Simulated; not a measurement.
**SiCNCl2 (SMILES N#C[Si](Cl)Cl): UB3LYP/6-31G(d) (Cartesian functions)**

Aim: the electronic atomisation energy of SiCNCl2 at UB3LYP/6-31G* (Cartesian functions), from 5 runs. 

Program for the calculation: unnamed code.

53 further runs of the same task are left out: 53 set aside as unsound or not needed.

**1. The system as given**

SiCNCl2 has 5 atoms, charge 0, and is taken as a doublet. As SMILES, `N#C[Si](Cl)Cl`. The shape is that of a PBE0-D4/def2-TZVP optimisation.

Bond lengths: N1–C2 1.153 Å, C2–Si3 1.837 Å, Si3–Cl4 2.030 Å, Si3–Cl5 2.030 Å. Angles: N1–C2–Si3 173.8°, C2–Si3–Cl4 108.0°, C2–Si3–Cl5 108.0°, Cl4–Si3–Cl5 112.0°.

**2. The energy at UB3LYP/6-31G(d) (Cartesian functions)**

Contents of in.yaml:

```yaml
crystal:
  periodic: [false, false, false]
  atoms:
    - {symbol: "N", position_ang: [1.201600, -1.321300, 1.493500]}
    - {symbol: C, position_ang: [0.679800, -0.711000, 0.665600]}
    - {symbol: Si, position_ang: [-0.019800, 0.182100, -0.779800]}
    - {symbol: Cl, position_ang: [-1.952900, -0.397300, -0.997900]}
    - {symbol: Cl, position_ang: [0.141100, 2.173800, -0.422800]}
basis:
  gaussian:
    orbitals: "6-31G*"
magnetization:
  spin_polarized: true
  initial_magnetization: 1
hamiltonian:
  xc: {name: B3LYP}
accuracy: high
output: {orbitals: {seedname: orbitals}}
```

Started as:

```bash
$ dft run in.yaml --threads 1 --pin off --max-ram 3480MiB --events-out events.jsonl --progress --plain --runs-dir runs
```

Output:

```text
Warning: RAYON_NUM_THREADS=1 ignored (pool sized by the plan → 1); use --threads N
Functional definition: B3LYP
  name "B3LYP"
  parameter a0 = 0.2
  parameter ax = 0.72
  parameter ac = 0.81
  exchange = (1 - a0 - ax)*slater_x + ax*b88_x + a0*exact_x
  correlation = (1 - ac)*vwn_rpa_c + ac*lyp_c
1730 factors; integrals over basis functions are off by at most 8.1e-9 eV
mean field evaluation 1: about -35445.4133 eV, gradient 3.1e1 eV
mean field evaluation 2: about -35405.6821 eV, gradient 8.1e1 eV
mean field evaluation 4: about -35450.1369 eV, gradient 5.9e0 eV
mean field evaluation 8: about -35450.4037 eV, gradient 4.2e-1 eV
mean field evaluation 16: about -35450.4051 eV, gradient 3.6e-4 eV
mean field -35450.40510534 eV, -1302.7783584736 hartree, gradient 3.2e-8 eV, S^2 0.751963; 0 other end points of the search recorded, 0 dependent functions left out
reference -35450.40514129 eV, -1302.7783597946 hartree; 31, 30 occupied and 56, 57 virtual orbitals, 1730 factors
Total energy: -35450.40514129 eV, -1302.7783597946 hartree
```

Run time: 6.6 s. Hardware: 1 thread of AMD EPYC 9R45 (Zen 5), shared host; peak memory 0.44 GiB.

**3. The C atom at the same level**

Contents of in.yaml:

```yaml
crystal:
  periodic: [false, false, false]
  atoms:
    - {symbol: C, position_ang: [0.000000, 0.000000, 0.000000]}
basis:
  gaussian:
    orbitals: "6-31G*"
magnetization:
  spin_polarized: true
  initial_magnetization: 2
hamiltonian:
  xc: {name: B3LYP}
accuracy: high
```

Run the same way, it converges to -37.84628 Eh (log not shown).

**4. The Cl atom, same level**

Contents of job.yaml:

```yaml
basis:
  gaussian:
    orbitals: "6-31G*"
crystal:
  periodic: [false, false, false]
  atoms:
    - {symbol: Cl, position_ang: [0.000000, 0.000000, 0.000000]}
magnetization:
  spin_polarized: true
  initial_magnetization: 1
hamiltonian:
  xc: {name: B3LYP}
accuracy: high
```

Run the same way, it converges to -460.13624 Eh (log not shown).

**5. The N atom, same level**

Contents of input.yaml:

```yaml
crystal:
  periodic: [false, false, false]
  atoms:
    - {symbol: N, position_ang: [0.000000, 0.000000, 0.000000]}
basis:
  gaussian:
    orbitals: "6-31G*"
hamiltonian:
  xc: {name: B3LYP}
magnetization:
  spin_polarized: true
  initial_magnetization: 3
accuracy: high
```

Run the same way, it converges to -54.58449 Eh (log not shown).

**6. The Si atom, same level**

Contents of input.yaml:

```yaml
crystal:
  periodic: [false, false, false]
  atoms:
    - {symbol: Si, position_ang: [0.000000, 0.000000, 0.000000]}
basis:
  gaussian:
    orbitals: "6-31G*"
total_charge: 0
magnetization:
  spin_polarized: true
  initial_magnetization: 2
hamiltonian:
  xc: {name: B3LYP}
accuracy: high
```

Run the same way, it converges to -289.37173 Eh (log not shown).

**7. What came out**

At UB3LYP/6-31G* (Cartesian functions):

| quantity | value |
| --- | --- |
| molecule: total energy | -1302.77836 Eh |
| molecule: HOMO energy (highest over α and β) | -7.21 eV |
| molecule: LUMO energy (lowest over α and β) | -4.28 eV |
| molecule: ⟨S²⟩ | 0.752 |
| C atom: total energy | -37.84628 Eh |
| C atom: ⟨S²⟩ | 2.002 |
| Cl atom: total energy | -460.13624 Eh |
| Cl atom: ⟨S²⟩ | 0.752 |
| N atom: total energy | -54.58449 Eh |
| N atom: ⟨S²⟩ | 3.752 |
| Si atom: total energy | -289.37173 Eh |
| Si atom: ⟨S²⟩ | 2.002 |
| electronic atomisation energy | 19.140 eV |

In words: Taking the molecule apart into free atoms costs 19.14 eV (441 kcal/mol), before zero-point energy and without spin-orbit coupling.
